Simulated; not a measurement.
# 2 structures of K3Ba: ranking of polymorphs by energy

Program: the Python package of the program. Level of theory: DFT r2SCAN, plane waves, PAW. These are calculated values, not measurements.

## 1. The structure

K3Ba Pm-3m: The structure is cubic, space group Pm-3m (No. 221). The conventional cell has a = 6.563 Å, b = 6.563 Å, c = 6.563 Å, α = 90.00°, β = 90.00°, γ = 90.00°.

K3Ba Fm-3m: It takes space group Fm-3m (No. 225, cubic). Conventional cell: a = 10.487 Å, b = 10.487 Å, c = 10.487 Å, α = 90.00°, β = 90.00°, γ = 90.00°.

k3ba_pm_3m.xyz, read by the script:

```xyz
4
Lattice="6.562897 0.0 0.0 0.0 6.562897 0.0 0.0 0.0 6.562897" Properties=species:S:1:pos:R:3 pbc="T T T"
K     0.00000000    3.28144850    3.28144850
K     3.28144850    0.00000000    3.28144850
K     3.28144850    3.28144850    0.00000000
Ba    0.00000000    0.00000000    0.00000000
```

k3ba_fm_3m.vasp, read by the script:

```text
K3Ba
1.0
   0.00000000    5.24362900    5.24362900
   5.24362900    0.00000000    5.24362900
   5.24362900    5.24362900    0.00000000
K Ba
3 1
Direct
   0.25000000    0.25000000    0.25000000
   0.75000000    0.75000000    0.75000000
   0.50000000    0.50000000    0.50000000
   0.00000000    0.00000000    0.00000000
```

## 2. The code

The input, k3ba_polymorphs.py:

```python
import dft as az
from ase.io import read
import numpy as np
import pandas as pd

FUNCTIONAL = "r2scan"
CUTOFF_EV = 600
KSPACING = 0.27
FILLING = "cold"
SIGMA = 0.1


def run_phase(name, crystal):
    calc = (
        crystal.calculation()
        .functional(FUNCTIONAL)
        .basis(CUTOFF_EV)
        .kpoints(spacing=KSPACING)
        .occupations(FILLING, width=SIGMA)
        .stress()
        .band_table()
    )
    calc = calc.relax(force_tolerance=0.02, cell=True)
    return calc.run(threads=1)


def volume_per_atom(outcome):
    return abs(np.linalg.det(outcome.lattice.cell_ang)) / len(outcome.lattice.sites)


def pressure_gpa(outcome):
    return float(np.trace(outcome.report["stress_gpa"]) / 3)

phases = {}
pm_3m = az.Crystal.from_extxyz("k3ba_pm_3m.xyz")
phases["Pm-3m"] = pm_3m
atoms = read("k3ba_fm_3m.vasp", format="vasp")
fm_3m = az.Crystal.from_ase(atoms)
phases["Fm-3m"] = fm_3m

done = {}
for name, crystal in phases.items():
    done[name] = run_phase(name, crystal)
    print(f"{name}: {done[name].report['energy_sigma0_ev']:.4f} eV, {len(done[name].lattice.sites)} atoms")

energy = {name: o.report["energy_sigma0_ev"] / len(o.lattice.sites) for name, o in done.items()}
lowest = min(energy.values())
rows = [(name, len(o.lattice.sites), 1000 * (energy[name] - lowest), volume_per_atom(o), pressure_gpa(o)) for name, o in done.items()]
rows.sort(key=lambda row: row[2])
print(pd.DataFrame(rows, columns=["phase", "atoms", "dE (meV/atom)", "V (A^3/atom)", "P (GPa)"]).round(4).to_string(index=False))
print("lowest in energy:", rows[0][0])
```

## 3. Launch

Started as:

```console
$ python k3ba_polymorphs.py
```

Q: Estimate wall time and peak memory on 1 thread of AMD EPYC 7R43 (Zen 3), shared host.

About 2.2 min, with a peak of 1.6 GiB.
